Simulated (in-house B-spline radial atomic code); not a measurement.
**Pr¹³⁺: ionisation energy by several methods**

Wanted: one ionisation energy, Pr¹³⁺ to configuration [Kr] 4d9, up the ladder of functionals.

The numbers are computed with in-house B-spline radial atomic code version 1 (Dirac-Coulomb, several functionals; spherical all-electron atom at the radial basis limit), except any that are marked as measured or tabulated.

## 1. What is computed

- element: praseodymium (Z = 59)
- charge: +13
- electrons: 46
- configuration: [Kr] 4d10
- nucleus: Fermi, rms radius 4.892 fm

Outer shells as boxes (Hund's rule):

[Kr] 4d10
```
[Kr] core
4d [↑↓][↑↓][↑↓][↑↓][↑↓]
```

## 2. exchange-only LDA

Settings, as recorded:

```ini
Z = 59
electrons = 46.0
configuration = [Kr] 4d10
hamiltonian = dirac
method = lda,
spin_polarised = False
nucleus = fermi
rms_radius = 4.8919
mass_number = 141
atomic_mass = 140.907659604
speed_of_light = 137.035999084
```

From the run's result record (rounded, not every field):

```text
{
  "status": "converged",
  "scf [iteration, energy, orbital gradient]": [
    [1, -9149.91334282, 1.9],
    [2, -9175.01043178, 0.821],
    [3, -9182.54867148, 0.226],
    [4, -9183.11769404, 0.064],
    [5, -9183.14767175, 0.0294],
    [6, -9183.15792359, 0.00207],
    [7, -9183.15795571, 7.2e-05],
    [8, -9183.15795575, 1.15e-06],
    [9, -9183.15795575, 2.88e-08]
  ],
  "energy [hartree]": {"total": -9183.15795575, "kinetic": 9880.82440822, "nuclear": -22013.0286795, "coulomb": 3145.71004492, "xc": -196.663729436},
  "breit [hartree]": {"gaunt": 8.736631, "retardation": -0.9129707, "frequency_dependence": -0.1011526},
  "qed [hartree]": {"self_energy": 6.023051, "uehling": -0.9015263, "wichmann_kroll": 0.02484676},
  "recoil [hartree]": 0.02353841,
  "total_with_corrections [hartree]": -9170.26553814,
  "orbitals [hartree, bohr; first row names the columns]": [
    ["name", "occ", "eps", "<r>", "<r^2>", "<1/r>", "r_max", "density_at_nucleus", "small_component", "breit_shift", "self_energy", "hyperfine_A/g_I (MHz)"],
    ["1s1/2", 2.0, -1542.359, 0.024113, 0.0007908, 64.628, 0.015426, 168950.0, 0.047717, 4.2447, 2.4915, 68312000.0],
    ["2s1/2", 2.0, -255.35619, 0.10266, 0.012493, 15.267, 0.087485, 21262.0, 0.010392, 0.51885, 0.32963, 8262200.0],
    ["2p1/2", 2.0, -241.93498, 0.086082, 0.0091382, 15.257, 0.066513, 754.19, 0.010443, 0.81079, 0.0076958, 2609800.0],
    ["2p3/2", 4.0, -224.23495, 0.09239, 0.010395, 13.767, 0.07187, "-", 0.0097934, 0.58572, 0.03343, 365370.0],
    ["3s1/2", 2.0, -61.913442, 0.27221, 0.084783, 5.5207, 0.24955, 4427.2, 0.003203, 0.10781, 0.071015, 1710500.0],
    ["3p1/2", 2.0, -56.189858, 0.26178, 0.079651, 5.4383, 0.23621, 172.53, 0.0031486, 0.15943, 0.00339, 526670.0],
    ["3p3/2", 4.0, -52.681241, 0.27407, 0.087077, 5.0655, 0.24779, "-", 0.0029689, 0.11462, 0.0080678, 73607.0],
    ["3d3/2", 4.0, -42.647705, 0.24515, 0.070881, 4.9349, 0.19848, "-", 0.00285, 0.090207, -0.00060836, 36419.0],
    ["3d5/2", 6.0, -41.891001, 0.24899, 0.072976, 4.8406, 0.20176, "-", 0.0027979, 0.071127, 0.0014193, 14782.0],
    ["4s1/2", 2.0, -18.931056, 0.61269, 0.42304, 2.3352, 0.57527, 1072.3, 0.0010341, 0.026281, 0.017162, 413760.0],
    ["4p1/2", 2.0, -16.761409, 0.62645, 0.44534, 2.2401, 0.58212, 40.566, 0.00097233, 0.036292, 0.00077303, 120760.0],
    ["4p3/2", 4.0, -15.960809, 0.65173, 0.4815, 2.119, 0.60604, "-", 0.00091506, 0.025755, 0.0018321, 16851.0],
    ["4d3/2", 4.0, -12.355516, 0.68546, 0.5404, 1.9321, 0.61827, "-", 0.00078555, 0.01707, -0.00010102, 7192.2],
    ["4d5/2", 6.0, -12.207278, 0.69349, 0.55281, 1.9033, 0.62577, "-", 0.00077107, 0.013139, 0.00029662, 2917.3]
  ],
  "sum_r [bohr^k]": {"-1": 373.1094, "1": 17.42211, "2": 10.62618},
  "density_at_nucleus [bohr^-3]": 393363.3,
  "radius_at_0.001 [bohr]": 1.829,
  "radius_enclosing [bohr]": {"0.5": 0.2805, "0.9": 0.7954, "0.99": 1.187},
  "slater [hartree]": {
    "F0(4p1/2,4p1/2)": 1.4325,
    "F0(4p1/2,4p3/2)": 1.4035,
    "G2(4p1/2,4p3/2)": 0.73088,
    "F0(4p1/2,4d3/2)": 1.3669,
    "G1(4p1/2,4d3/2)": 0.892,
    "F0(4p1/2,4d5/2)": 1.358,
    "G3(4p1/2,4d5/2)": 0.55372,
    "F0(4p3/2,4p3/2)": 1.3767,
    "F2(4p3/2,4p3/2)": 0.72294,
    "F0(4p3/2,4d3/2)": 1.3419,
    "F2(4p3/2,4d3/2)": 0.69205,
    "G1(4p3/2,4d3/2)": 0.87537,
    "G3(4p3/2,4d3/2)": 0.55146,
    "F0(4p3/2,4d5/2)": 1.3337,
    "F2(4p3/2,4d5/2)": 0.68777,
    "G1(4p3/2,4d5/2)": 0.87187,
    "G3(4p3/2,4d5/2)": 0.54869,
    "F0(4d3/2,4d3/2)": 1.3112,
    "F2(4d3/2,4d3/2)": 0.67031,
    "F0(4d3/2,4d5/2)": 1.3034,
    "F2(4d3/2,4d5/2)": 0.66668,
    "G2(4d3/2,4d5/2)": 0.66555,
    "G4(4d3/2,4d5/2)": 0.44773,
    "F0(4d5/2,4d5/2)": 1.2959,
    "F2(4d5/2,4d5/2)": 0.66333,
    "F4(4d5/2,4d5/2)": 0.44622
  },
  "ionisation_energy [hartree]": 12.8410836,
  "ionisation_energy_with_corrections [hartree]": 12.8384066
}
```

It took 1.2 s on 1 thread, shared host.

The run also solves the next ion with the same method; the record keeps the difference, ionisation_energy. radius_at_0.001 is where the density falls to 0.001 electrons per bohr³.

Radial density 4πr²n(r) and radial functions P(r) = rR(r):

```tsv
r (bohr)	4πr²n	4p3/2	4d5/2
0.00186	8.279	0.0043	0.0000
0.00271	14.78	0.0087	0.0001
0.00395	25.20	0.0175	0.0002
0.00576	40.24	0.0346	0.0007
0.00840	58.39	0.0668	0.0019
0.0123	74.22	0.1251	0.0056
0.0179	79.08	0.2194	0.0154
0.0261	72.37	0.3549	0.0404
0.0381	71.39	0.5032	0.0994
0.0556	91.00	0.5660	0.2219
0.0811	100.9	0.3755	0.4304
0.118	79.85	-0.1580	0.6775
0.173	82.54	-0.7544	0.7632
0.252	79.03	-0.6601	0.3742
0.367	36.19	0.3929	-0.5070
0.536	36.02	1.3753	-1.2628
0.782	24.88	1.1867	-1.1920
1.14	4.308	0.4330	-0.5588
1.66	0.1420	0.0581	-0.1128
2.43	0.0004329	0.0018	-0.0066
```

Clear maxima of the radial density (full grid of the record): 0.018, 0.081, 0.21, 0.54 bohr.

X-ray form factor of the spherical density:

```tsv
sinθ/λ (1/Å)	f (electrons)
0	46.000
0.1	45.229
0.2	43.049
0.3	39.822
0.4	36.028
0.6	28.519
0.8	22.815
1	19.154
1.4	14.933
1.8	11.657
2.5	7.381
4	4.423
6	2.587
```

## 3. BP86, a GGA

The settings differ from step 2 so:

```diff
@@ -4,3 +4,3 @@
 hamiltonian = dirac
-method = lda,
+method = b88,p86
 spin_polarised = False
```

Result record:

```text
{
  "status": "converged",
  "iterations": 9,
  "energy [hartree]": {"total": -9196.4403385, "kinetic": 9893.66509755, "nuclear": -22027.6906291, "coulomb": 3147.67208269, "xc": -210.086889596},
  "breit [hartree]": {"gaunt": 8.75032, "retardation": -0.913785, "frequency_dependence": -0.1013884},
  "qed [hartree]": {"self_energy": 6.038288, "uehling": -0.903998, "wichmann_kroll": 0.02490798},
  "recoil [hartree]": 0.02358553,
  "total_with_corrections [hartree]": -9183.52240809,
  "orbitals [hartree, bohr; first row names the columns]": [
    ["name", "occ", "eps", "<r>"],
    ["1s1/2", 2.0, -1544.284, 0.024092],
    ["2s1/2", 2.0, -255.70436, 0.10257],
    ["2p1/2", 2.0, -242.17184, 0.086039],
    ["2p3/2", 4.0, -224.44121, 0.092349],
    ["3s1/2", 2.0, -62.077962, 0.27181],
    ["3p1/2", 2.0, -56.318974, 0.26151],
    ["3p3/2", 4.0, -52.802132, 0.27375],
    ["3d3/2", 4.0, -42.744185, 0.24498],
    ["3d5/2", 6.0, -41.986601, 0.24882],
    ["4s1/2", 2.0, -19.045568, 0.6123],
    ["4p1/2", 2.0, -16.861683, 0.62619],
    ["4p3/2", 4.0, -16.064881, 0.65103],
    ["4d3/2", 4.0, -12.441514, 0.68454],
    ["4d5/2", 6.0, -12.293789, 0.69241]
  ],
  "sum_r [bohr^k]": {"-1": 373.358, "1": 17.40295, "2": 10.59373},
  "ionisation_energy [hartree]": 12.9279343,
  "ionisation_energy_with_corrections [hartree]": 12.9252449
}
```

It took 0.93 s on 1 thread, shared host.

## 4. relativistic LDA

The settings differ from step 3 so:

```diff
@@ -4,3 +4,3 @@
 hamiltonian = dirac
-method = b88,p86
+method = lda_x_rel,vwn
 spin_polarised = False
```

Result record:

```text
{
  "status": "converged",
  "iterations": 9,
  "energy [hartree]": {"total": -9173.64807472, "kinetic": 9837.82155896, "nuclear": -21967.1772858, "coulomb": 3142.62213675, "xc": -186.914484673},
  "qed [hartree]": {"self_energy": 5.980614, "uehling": -0.8946537, "wichmann_kroll": 0.02466467},
  "recoil [hartree]": 0.02353447,
  "orbitals [hartree, bohr; first row names the columns]": [
    ["name", "occ", "eps", "<r>"],
    ["1s1/2", 2.0, -1534.5261, 0.02419],
    ["2s1/2", 2.0, -254.48887, 0.10292],
    ["2p1/2", 2.0, -241.30864, 0.086271],
    ["2p3/2", 4.0, -223.77124, 0.092552],
    ["3s1/2", 2.0, -61.832066, 0.27274],
    ["3p1/2", 2.0, -56.170182, 0.26218],
    ["3p3/2", 4.0, -52.689978, 0.27441],
    ["3d3/2", 4.0, -42.718883, 0.24532],
    ["3d5/2", 6.0, -41.965082, 0.24915],
    ["4s1/2", 2.0, -18.980145, 0.61351],
    ["4p1/2", 2.0, -16.826532, 0.62693],
    ["4p3/2", 4.0, -16.031161, 0.65203],
    ["4d3/2", 4.0, -12.439075, 0.68506],
    ["4d5/2", 6.0, -12.291034, 0.69304]
  ],
  "sum_r [bohr^k]": {"-1": 372.3322, "1": 17.42805, "2": 10.62679},
  "ionisation_energy [hartree]": 12.9249379
}
```

Run time: 0.89 s. Hardware: 1 thread, shared host.

## 5. Results

| method | rung | total energy (hartree) | ΔSCF (eV) | −ε highest (eV) | ΔSCF less tabulated (eV) |
| --- | --- | --- | --- | --- | --- |
| exchange-only LDA | LDA | -9183.1580 | 349.42 | 332.18 (4d5/2) | -0.58 |
| relativistic LDA | LDA | -9173.6481 | 351.71 | 334.46 (4d5/2) | +1.71 |
| BP86 | GGA | -9196.4403 | 351.79 | 334.53 (4d5/2) | +1.79 |

What this shows: Tables give 350 ± 3 eV (tabulated theoretical; NIST Atomic Spectra Database) for the ionisation energy. exchange-only LDA misses by -0.58 eV, the least, and BP86 by +1.79 eV (0.51 %), the most. The table's own uncertainty is as large as these misses, so the order means little. Open shells are averaged (over orientations, and over spins where the run is restricted), while tables refer to the lowest levels. For the semilocal functionals minus the highest level recovers only 95 % of their own ΔSCF value, a mark of self-interaction.

Members of this set that are not shown: 1 used exact exchange with fractional occupations of an open shell, which is unsound here.

What each method cost (CPU seconds, one thread, shared host; runs marked * also made radial tables):

| method | CPU time | miss (eV) |
| --- | --- | --- |
| relativistic LDA | 0.89 s | +1.71 |
| BP86 | 0.93 s | +1.79 |
| exchange-only LDA* | 1.2 s | -0.58 |
